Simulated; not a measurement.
# BP (zinc blende): phonons, part 2 of 4

Aim: for BP (zinc blende), 8 runs in a chain (phonons).

DFT PBEsol, scalar-relativistic, plane waves, PAW. Earlier steps stand in the parts before.

## (4) Phonons: mesh 6×6×6

input.yaml

```yaml
crystal:
  lattice:
    - [0.0, 2.2675, 2.2675]
    - [2.2675, 0.0, 2.2675]
    - [2.2675, 2.2675, 0.0]
  atoms:
    - { symbol: B, position: [0.0, 0.0, 0.0] }
    - { symbol: P, position: [0.25, 0.25, 0.25] }
scf:
  occupations: { method: fixed }
output: {}
hamiltonian:
  xc: pbesol
basis:
  ecutwfc: 520
kpoints:
  mp_grid: { grid: [6, 6, 6] }
phonons:
  method: dfpt
  dielectric: true
  eigenvectors: false
  rigid_motions: translations
```

Command:

```console
> dft run input.yaml --threads 2 --pin off --max-ram 6144MiB --backend cpu --events-out ev --progress --plain --runs-dir out
```

What it wrote:

```text
Warning: RAYON_NUM_THREADS=2 ignored (pool sized by the plan → 2); use --threads N
Engine: dft, aarch64-unknown-linux-gnu
Pseudopotentials: kind: paw
Pseudopotential: B, paw, valence charge 3, recommended cutoff 420 eV (normal), B.paw
Pseudopotential: P, paw, valence charge 5, recommended cutoff 420 eV (normal), P.paw
Functional definition: PBEsol
  exchange = pbesol_x
  correlation = pbesol_c
Crystal: 2 atoms, lattice volume = 23.317 Å³
Basis set: ecut = 520 eV, 609 PW (Γ), exchange–correlation on 48×48×48 points (8 copies of the dense FFT grid, shifted against one another)
Bands: 8, of which v1, the nominal top of the filled ones, is band 4 counted from 1 (3 counted from 0)
Symmetry: 24 space group operations
k-points: 46 of 216 (irreducible under 4 space group operations, time reversal used)
Non-local potential: B, projectors of the file, l = 0: 2, l = 1: 2, l = 2: 1
Non-local potential: P, projectors of the file, l = 0: 2, l = 1: 2, l = 2: 2
PAW form: soft (Blöchl's): semilocal exchange-correlation on the pseudo side does not see the compensation charge
PAW frozen core: B, regenerated for the run's functional, and the local potential with it (the file was generated under x = pbe(κ = 0.804, μ = 0.2195149727645171), c = pbe(β = 0.06672455060314922))
PAW frozen core: P, regenerated for the run's functional, and the local potential with it (the file was generated under x = pbe(κ = 0.804, μ = 0.2195149727645171), c = pbe(β = 0.06672455060314922))
PAW one-centre angular grid: B, 110 points (default); XC on 64 Gauss nodes
PAW one-centre angular grid: P, 110 points (default); XC on 64 Gauss nodes
Initial density: superposition of atomic densities (neutral atoms: chi_scale 0, normalization atom), corrected by the library's trained network
Initial wavefunctions: pseudopotential atomic-orbital guess
Functional: x = pbesol(κ = 0.804, μ = 0.12345679012345678), c = pbesol(β = 0.046)
SCF iter   1: F=—  HF=-893.572929 eV  |F-HF|=—  |Δ(HF+E_count)|=         —  Δρ=4.14e-3  dr2=4.93e-3  ethr=1.77e-3  ⟨swp⟩=5.2  Hψ=2710  notcnv=0  defer=82
preconditioner: auto → none  [insulator: Δε(μ)=1.187 eV  Ē_g=12.762 eV  n_scr=0 (ndim 8)  ℏωp=21.8 eV  f_vac=0.000  ε∞_Penn≈3.9]
SCF iter   2: F=—  HF=-893.571790 eV  |F-HF|=—  |Δ(HF+E_count)|=   1.14e-3  Δρ=1.48e-3  dr2=5.63e-4  ethr=6.16e-5  ⟨swp⟩=2.5  Hψ=924  notcnv=0  defer=83
SCF iter   3: F=—  HF=-893.571656 eV  |F-HF|=—  |Δ(HF+E_count)|=   1.35e-4  Δρ=5.00e-4  dr2=5.11e-5  ethr=7.04e-6  ⟨swp⟩=2.9  Hψ=644  notcnv=0  defer=83
SCF iter   4: F=—  HF=-893.571657 eV  |F-HF|=—  |Δ(HF+E_count)|=   9.70e-7  Δρ=1.20e-4  dr2=1.93e-6  ethr=6.39e-7  ⟨swp⟩=2.1  Hψ=552  notcnv=0  defer=73
SCF iter   5: F=—  HF=-893.571657 eV  |F-HF|=—  |Δ(HF+E_count)|=   5.43e-7  Δρ=2.95e-5  dr2=2.61e-7  ethr=2.41e-8  ⟨swp⟩=2.3  Hψ=530  notcnv=0  defer=66
SCF iter   6: F=—  HF=-893.571657 eV  |F-HF|=—  |Δ(HF+E_count)|=   2.93e-7  Δρ=9.85e-6  dr2=2.80e-8  ethr=3.26e-9  ⟨swp⟩=2.0  Hψ=509  notcnv=0  defer=66
SCF iter   7: F=-893.571657 eV  HF=-893.571657 eV  |F-HF|=1.93e-12  |Δ(HF+E_count)|=   8.85e-9  Δρ=1.87e-7  dr2=5.08e-12  ethr=1.25e-12  ⟨swp⟩=10.3  Hψ=3082  notcnv=0
SCF 1 converged in 7 iterations: F = -893.571657 eV  dr2 = 5.08e-12
NSCF: frozen V_eff on 11 k-points
DFPT response loops at Γ: preconditioner auto → none (the input reference at scf.mixing.eps_inf says where Resta's filter doesn't serve); β = 0.50; Broyden in place of MSR1
── the response to a field inside a basis, on 6×6×6 k-points: an SCF that follows is theirs, and a resumed run solves both again ──
Bands: 5, of which v1, the nominal top of the filled ones, is band 4 counted from 1 (3 counted from 0)
k-points: 28 of 216 (irreducible under 6 space group operations, time reversal used)
Initial density: handed on by an earlier stage of this run
Initial wavefunctions: pseudopotential atomic-orbital guess (no wavefunctions were taken with the density)
Eigensolver: Dense (28 Hₖ)
SCF iter   1: F=—  HF=-893.589602 eV  |F-HF|=—  |Δ(HF+E_count)|=         —  Δρ=4.44e-4  dr2=5.37e-5  ethr=1.00e-1
preconditioner: auto → none  [insulator: Δε(μ)=1.623 eV  Ē_g=9.833 eV  n_scr=0 (ndim 8)  ℏωp=21.8 eV  f_vac=0.000  ε∞_Penn≈5.9]
SCF iter   2: F=—  HF=-893.589585 eV  |F-HF|=—  |Δ(HF+E_count)|=   1.68e-5  Δρ=1.55e-4  dr2=5.81e-6  ethr=6.72e-7
SCF iter   3: F=—  HF=-893.589584 eV  |F-HF|=—  |Δ(HF+E_count)|=   1.37e-6  Δρ=3.73e-5  dr2=3.35e-7  ethr=7.26e-8
SCF iter   4: F=-893.589583 eV  HF=-893.589583 eV  |F-HF|=6.46e-9  |Δ(HF+E_count)|=   6.70e-8  Δρ=1.10e-5  dr2=1.37e-8  ethr=4.19e-9
SCF 1 converged in 4 iterations: F = -893.589583 eV  dr2 = 1.37e-8
DFPT response loops at Γ: mixed as the last ones told, above
WARN: field response: ε∞ stands inside a basis, on 6×6×6 points; the force constants stand on the 6×6×6 k-mesh, whose period is 10.22 times the interband length at k = (0.0000, 0.0000, 0.0000), direct gap 3.362 eV, under 14: take them and everything formed from them as unconverged, and compare with a denser kpoints.mp_grid
SCF converged after 7 iterations
Free energy (F): -893.571657 eV
Harris-Foulkes:  -893.571657 eV  (|F-HF|=1.93e-12)
Internal energy: -893.571657 eV  (E = F + TS)
E sigma→0 (E₀):  -893.571657 eV
Fermi energy:    9.256969 eV
--- Per-component energies (eV) ---
  E_band       = 21.893166
  E_kinetic    = 121.579107
  E_local      = -67.631706  (includes V_loc(G=0)·N_el)
  E_nonlocal   = 45.205210
  E_hartree    = 16.749832
  E_xc         = -94.226717
  E_vxc        = -100.405300  (∫ρ·V_xc dr)
  E_paw        = -629.627811  (= ΣΔE_a)
  E_vpaw       = -10.353811  (= ΣTr[D̂ρ^β])
  E_aug_tail   = -0.000001  (compensation charges beyond the density's cutoff)
  E_ewald      = -285.680377
  E_core_change = 0.060807  (= ΣΔE_core)
  E_smearing   = -0.000000  (= −TS)
  E_closure    = -0.000000  (closes the sum)
  Σ components = -893.571657   (vs F -893.571657, Δ=0.00e0)
--- Band table (eV; the first three rows and the last of 46) ---
  k-point 0: bands = ["-6.2491", "9.2570", "9.2570", "9.2570", "12.6193", "12.6193", "12.6193", "16.6267"]
  k-point 1: bands = ["-5.7493", "6.4008", "8.5867", "8.5867", "13.2302", "13.5265", "13.5265", "17.8924"]
  k-point 2: bands = ["-4.3234", "2.4826", "7.7816", "7.7816", "13.1056", "14.0564", "14.0564", "19.2253"]
  k-point 45: bands = ["-1.7726", "1.1053", "3.7067", "5.2343", "13.6609", "14.8900", "17.7917", "18.3400"]
--- Phonons (Γ-DFPT): 2 representative perturbations + reference, on 46 of 216 k-points (Σ response iterations 6) ---
  k mesh reduced under 4 symmetry operations, with k and −k counted as one. Each operation leaves every solved perturbation unchanged. A smaller set is not considered because the run solves the response to a homogeneous field
  ASR residual: 1.293e-4 → 0.000e0 eV/Å²; symmetrization residual: 3.809e-7 eV/Å²
  ASR residual per site (eV/Å²): 6.77e-8 1.29e-4
  Γ frequencies (cm⁻¹): 0.00 0.00 0.00 805.36 805.36 805.36
  ε∞ (high-frequency dielectric tensor):
        9.307296    -0.000000     0.000000
       -0.000000     9.307296     0.000000
        0.000000     0.000000     9.307296
  ε⁰ (static dielectric tensor: ions relaxed, cell fixed):
        9.421400    -0.000000     0.000000
       -0.000000     9.421400     0.000000
        0.000000     0.000000     9.421400
  ε⁰ − ε∞ (ionic part):
        0.114103    -0.000000    -0.000000
       -0.000000     0.114103     0.000000
       -0.000000     0.000000     0.114103
  softest optical mode at Γ: 805.36 cm⁻¹; the repairs (sum rule, projections) moved no ω² at Γ by more than (1.09 cm⁻¹)²
  Born effective charges Z* (e; rows j = field, columns β = displacement):
    site 0:
        -0.53012    0.00000    0.00000
        -0.00000   -0.53012   -0.00000
        -0.00000    0.00000   -0.53012
    site 1:
         0.53012   -0.00000   -0.00000
         0.00000    0.53012    0.00000
         0.00000   -0.00000    0.53012
  Z* charge neutrality: 1.057e-3 e pre-enforcement
  solved inside a basis spanned on kpoints, on 6×6×6 k-points, its susceptibility summed on 12×12×12: ε∞ is read to err by 3.3e-2, Z* by 6.2e-3 e (field_mesh: kpoints solves on kpoints); Z* is corrected for what the basis lacks
  optical modes at Γ without the LO–TO term, one row a degenerate level:
      ω (cm⁻¹)  modes    IR ((D/Å)²/amu)
        805.36      3             2.4272
  optical modes at Γ + LO–TO along q̂ = [1.0000, 0.0000, 0.0000]:
      ω (cm⁻¹)  modes    IR ((D/Å)²/amu)
        805.36      2             1.6182
        810.28      1             0.8091
  optical modes at Γ + LO–TO along q̂ = [0.0000, 1.0000, 0.0000]:
      ω (cm⁻¹)  modes    IR ((D/Å)²/amu)
        805.36      2             1.6182
        810.28      1             0.8091
  optical modes at Γ + LO–TO along q̂ = [0.0000, 0.0000, 1.0000]:
      ω (cm⁻¹)  modes    IR ((D/Å)²/amu)
        805.36      2             1.6182
        810.28      1             0.8091
```

Run time: 7.2 s. Hardware: 2 threads of Arm Neoverse V1, shared host; peak memory 0.34 GiB.

The optical modes at Γ, the three translations left out and without the macroscopic field of LO modes (i: imaginary):

```tsv
cm⁻¹	meV	modes	IR intensity ((D/Å)²/amu)
805	99.9	3	2.43
```

Diagonal Born charges in e, distinct sites:

```tsv
atom	Z*xx	Z*yy	Z*zz	mean
B1	-0.53	-0.53	-0.53	-0.53
P2	0.53	0.53	0.53	0.53
```

Each polar mode adds Δε = (4.92064×10⁷/V)·S/ν² along x (S its oscillator strength in e²/amu, ν in cm⁻¹, V = 23.32 Å³):

```tsv
ν (cm⁻¹)	S_xx	Δε
805.4	0.0351	0.11
```

The sum is 0.11; with ε∞,xx = 9.31 that makes 9.42, and the run's static tensor has 9.42.

For a wave vector along x the longitudinal modes lie at 810 cm⁻¹. The Lyddane–Sachs–Teller product Π(ν_LO/ν_TO)² = 1.01 matches ε0/ε∞ = 1.01.

## (5) Phonons: mesh 8×8×8

Edit input.yaml of step 4 so:

```diff
@@ -16,3 +16,3 @@
 kpoints:
-  mp_grid: { grid: [6, 6, 6] }
+  mp_grid: { grid: [8, 8, 8] }
 phonons:
```

Command:

```console
> dft run input.yaml --threads 2 --pin off --max-ram 6144MiB --backend cpu --events-out ev --progress --plain --runs-dir out
```

What it wrote:

```text
Warning: RAYON_NUM_THREADS=2 ignored (pool sized by the plan → 2); use --threads N
[... 7 set-up lines as earlier in the session ...]
Crystal: 2 atoms, lattice volume = 23.317 Å³
Basis set: ecut = 520 eV, 609 PW (Γ), exchange–correlation on 48×48×48 points (8 copies of the dense FFT grid, shifted against one another)
Bands: 8, of which v1, the nominal top of the filled ones, is band 4 counted from 1 (3 counted from 0)
[... 1 set-up line as earlier in the session ...]
k-points: 95 of 512 (irreducible under 4 space group operations, time reversal used)
[... 10 set-up lines as earlier in the session ...]
SCF iter   1: F=—  HF=-893.589218 eV  |F-HF|=—  |Δ(HF+E_count)|=         —  Δρ=4.48e-3  dr2=5.78e-3  ethr=1.77e-3  ⟨swp⟩=5.2  Hψ=5576  notcnv=0  defer=183
preconditioner: auto → none  [insulator: Δε(μ)=1.132 eV  Ē_g=12.764 eV  n_scr=0 (ndim 8)  ℏωp=21.8 eV  f_vac=0.000  ε∞_Penn≈3.9]
SCF iter   2: F=—  HF=-893.587875 eV  |F-HF|=—  |Δ(HF+E_count)|=   1.34e-3  Δρ=1.60e-3  dr2=6.53e-4  ethr=7.22e-5  ⟨swp⟩=2.5  Hψ=1867  notcnv=0  defer=179
SCF iter   3: F=—  HF=-893.587717 eV  |F-HF|=—  |Δ(HF+E_count)|=   1.58e-4  Δρ=5.28e-4  dr2=5.87e-5  ethr=8.17e-6  ⟨swp⟩=3.0  Hψ=1336  notcnv=0  defer=179
SCF iter   4: F=—  HF=-893.587717 eV  |F-HF|=—  |Δ(HF+E_count)|=   8.95e-7  Δρ=1.25e-4  dr2=1.97e-6  ethr=7.34e-7  ⟨swp⟩=2.0  Hψ=1140  notcnv=0  defer=165
SCF iter   5: F=—  HF=-893.587717 eV  |F-HF|=—  |Δ(HF+E_count)|=   3.57e-7  Δρ=3.25e-5  dr2=3.16e-7  ethr=2.47e-8  ⟨swp⟩=2.3  Hψ=1108  notcnv=0  defer=163
SCF iter   6: F=—  HF=-893.587717 eV  |F-HF|=—  |Δ(HF+E_count)|=   5.00e-7  Δρ=1.04e-5  dr2=3.11e-8  ethr=3.96e-9  ⟨swp⟩=2.0  Hψ=1052  notcnv=0  defer=163
SCF iter   7: F=-893.587717 eV  HF=-893.587717 eV  |F-HF|=5.46e-12  |Δ(HF+E_count)|=   9.71e-9  Δρ=2.08e-7  dr2=8.61e-12  ethr=1.25e-12  ⟨swp⟩=10.8  Hψ=6340  notcnv=0
SCF 1 converged in 7 iterations: F = -893.587717 eV  dr2 = 8.61e-12
NSCF: frozen V_eff on 13 k-points
DFPT response loops at Γ: preconditioner auto → none (the input reference at scf.mixing.eps_inf says where Resta's filter doesn't serve); β = 0.50; Broyden in place of MSR1
── the response to a field inside a basis, on 8×8×8 k-points: an SCF that follows is theirs, and a resumed run solves both again ──
Bands: 5, of which v1, the nominal top of the filled ones, is band 4 counted from 1 (3 counted from 0)
k-points: 60 of 512 (irreducible under 6 space group operations, time reversal used)
[... 2 set-up lines as earlier in the session ...]
Eigensolver: Dense (60 Hₖ)
SCF iter   1: F=—  HF=-893.589551 eV  |F-HF|=—  |Δ(HF+E_count)|=         —  Δρ=8.51e-5  dr2=1.70e-6  ethr=1.00e-1
preconditioner: auto → none  [insulator: Δε(μ)=1.466 eV  Ē_g=9.836 eV  n_scr=0 (ndim 8)  ℏωp=21.8 eV  f_vac=0.000  ε∞_Penn≈5.9]
SCF iter   2: F=—  HF=-893.589551 eV  |F-HF|=—  |Δ(HF+E_count)|=   2.87e-7  Δρ=3.41e-5  dr2=1.98e-7  ethr=2.12e-8
SCF iter   3: F=-893.589551 eV  HF=-893.589551 eV  |F-HF|=9.05e-10  |Δ(HF+E_count)|=   3.43e-8  Δρ=9.16e-6  dr2=1.34e-8  ethr=2.47e-9
SCF 1 converged in 3 iterations: F = -893.589551 eV  dr2 = 1.34e-8
DFPT response loops at Γ: mixed as the last ones told, above
WARN: field response: ε∞ stands inside a basis, on 8×8×8 points; the force constants stand on the 8×8×8 k-mesh, whose period is 12.01 times the interband length at k = (0.0000, 0.0000, 0.0000), direct gap 3.365 eV, under 14: take them and everything formed from them as unconverged, and compare with a denser kpoints.mp_grid
SCF converged after 7 iterations
Free energy (F): -893.587717 eV
Harris-Foulkes:  -893.587717 eV  (|F-HF|=5.46e-12)
Internal energy: -893.587717 eV  (E = F + TS)
E sigma→0 (E₀):  -893.587717 eV
Fermi energy:    9.251450 eV
--- Per-component energies (eV) ---
  E_band       = 21.844628
  E_kinetic    = 121.486076
  E_local      = -67.556250  (includes V_loc(G=0)·N_el)
  E_nonlocal   = 45.227934
  E_hartree    = 16.714797
  E_xc         = -94.214593
  E_vxc        = -100.390178  (∫ρ·V_xc dr)
  E_paw        = -629.626111  (= ΣΔE_a)
  E_vpaw       = -10.352550  (= ΣTr[D̂ρ^β])
  E_aug_tail   = -0.000001  (compensation charges beyond the density's cutoff)
  E_ewald      = -285.680377
  E_core_change = 0.060807  (= ΣΔE_core)
  E_smearing   = -0.000000  (= −TS)
  E_closure    = 0.000000  (closes the sum)
  Σ components = -893.587717   (vs F -893.587717, Δ=0.00e0)
--- Band table (eV; the first three rows and the last of 95) ---
  k-point 0: bands = ["-6.2525", "9.2514", "9.2514", "9.2514", "12.6163", "12.6163", "12.6163", "16.6214"]
  k-point 1: bands = ["-5.9704", "7.3840", "8.8197", "8.8197", "13.1434", "13.2107", "13.2107", "17.4005"]
  k-point 2: bands = ["-5.1419", "4.3756", "8.1282", "8.1282", "13.2049", "13.9722", "13.9722", "18.7896"]
  k-point 94: bands = ["-1.0842", "1.1954", "3.5052", "3.7092", "14.4773", "15.8877", "16.4457", "16.6675"]
--- Phonons (Γ-DFPT): 2 representative perturbations + reference, on 95 of 512 k-points (Σ response iterations 6) ---
  k mesh reduced under 4 symmetry operations, with k and −k counted as one. Each operation leaves every solved perturbation unchanged. A smaller set is not considered because the run solves the response to a homogeneous field
  ASR residual: 1.425e-4 → 0.000e0 eV/Å²; symmetrization residual: 4.750e-8 eV/Å²
  ASR residual per site (eV/Å²): 3.37e-5 1.42e-4
  Γ frequencies (cm⁻¹): 0.00 0.00 0.00 803.53 803.53 803.53
  ε∞ (high-frequency dielectric tensor):
        9.307139     0.000000     0.000000
        0.000000     9.307139     0.000000
        0.000000     0.000000     9.307139
  ε⁰ (static dielectric tensor: ions relaxed, cell fixed):
        9.421753    -0.000000     0.000000
       -0.000000     9.421753     0.000000
        0.000000     0.000000     9.421753
  ε⁰ − ε∞ (ionic part):
        0.114614    -0.000000    -0.000000
       -0.000000     0.114614    -0.000000
       -0.000000    -0.000000     0.114614
  softest optical mode at Γ: 803.53 cm⁻¹; the repairs (sum rule, projections) moved no ω² at Γ by more than (1.12 cm⁻¹)²
  Born effective charges Z* (e; rows j = field, columns β = displacement):
    site 0:
        -0.53009    0.00000   -0.00000
        -0.00000   -0.53009    0.00000
         0.00000   -0.00000   -0.53009
    site 1:
         0.53009   -0.00000    0.00000
         0.00000    0.53009   -0.00000
        -0.00000    0.00000    0.53009
  Z* charge neutrality: 1.304e-4 e pre-enforcement
  solved inside a basis spanned on kpoints, on 8×8×8 k-points, its susceptibility summed on 12×12×12: ε∞ is read to err by 3.0e-2, Z* by 5.5e-3 e (field_mesh: kpoints solves on kpoints); Z* is corrected for what the basis lacks
  optical modes at Γ without the LO–TO term, one row a degenerate level:
      ω (cm⁻¹)  modes    IR ((D/Å)²/amu)
        803.53      3             2.4270
  optical modes at Γ + LO–TO along q̂ = [1.0000, 0.0000, 0.0000]:
      ω (cm⁻¹)  modes    IR ((D/Å)²/amu)
        803.53      2             1.6180
        808.46      1             0.8090
  optical modes at Γ + LO–TO along q̂ = [0.0000, 1.0000, 0.0000]:
      ω (cm⁻¹)  modes    IR ((D/Å)²/amu)
        803.53      2             1.6180
        808.46      1             0.8090
  optical modes at Γ + LO–TO along q̂ = [0.0000, 0.0000, 1.0000]:
      ω (cm⁻¹)  modes    IR ((D/Å)²/amu)
        803.53      2             1.6180
        808.46      1             0.8090
```

It took 10 s on 2 threads of Arm Neoverse V1, shared host; peak memory 0.38 GiB.

Optical levels at the zone centre, without the three acoustic modes and without the macroscopic field of LO modes (i: imaginary):

```tsv
cm⁻¹	THz	modes	IR intensity ((D/Å)²/amu)
804	24.09	3	2.43
```

Diagonal Born charges in e, distinct sites:

```tsv
atom	Z*xx	Z*yy	Z*zz	mean
B1	-0.53	-0.53	-0.53	-0.53
P2	0.53	0.53	0.53	0.53
```

Each polar mode adds Δε = (4.92064×10⁷/V)·S/ν² along x (S its oscillator strength in e²/amu, ν in cm⁻¹, V = 23.32 Å³):

```tsv
ν (cm⁻¹)	S_xx	Δε
803.5	0.0351	0.11
```

The sum is 0.11; with ε∞,xx = 9.31 that makes 9.42, and the run's static tensor has 9.42.

For a wave vector along x the longitudinal modes lie at 808 cm⁻¹. The Lyddane–Sachs–Teller product Π(ν_LO/ν_TO)² = 1.01 matches ε0/ε∞ = 1.01.

(Continued in part 3 of 4.)
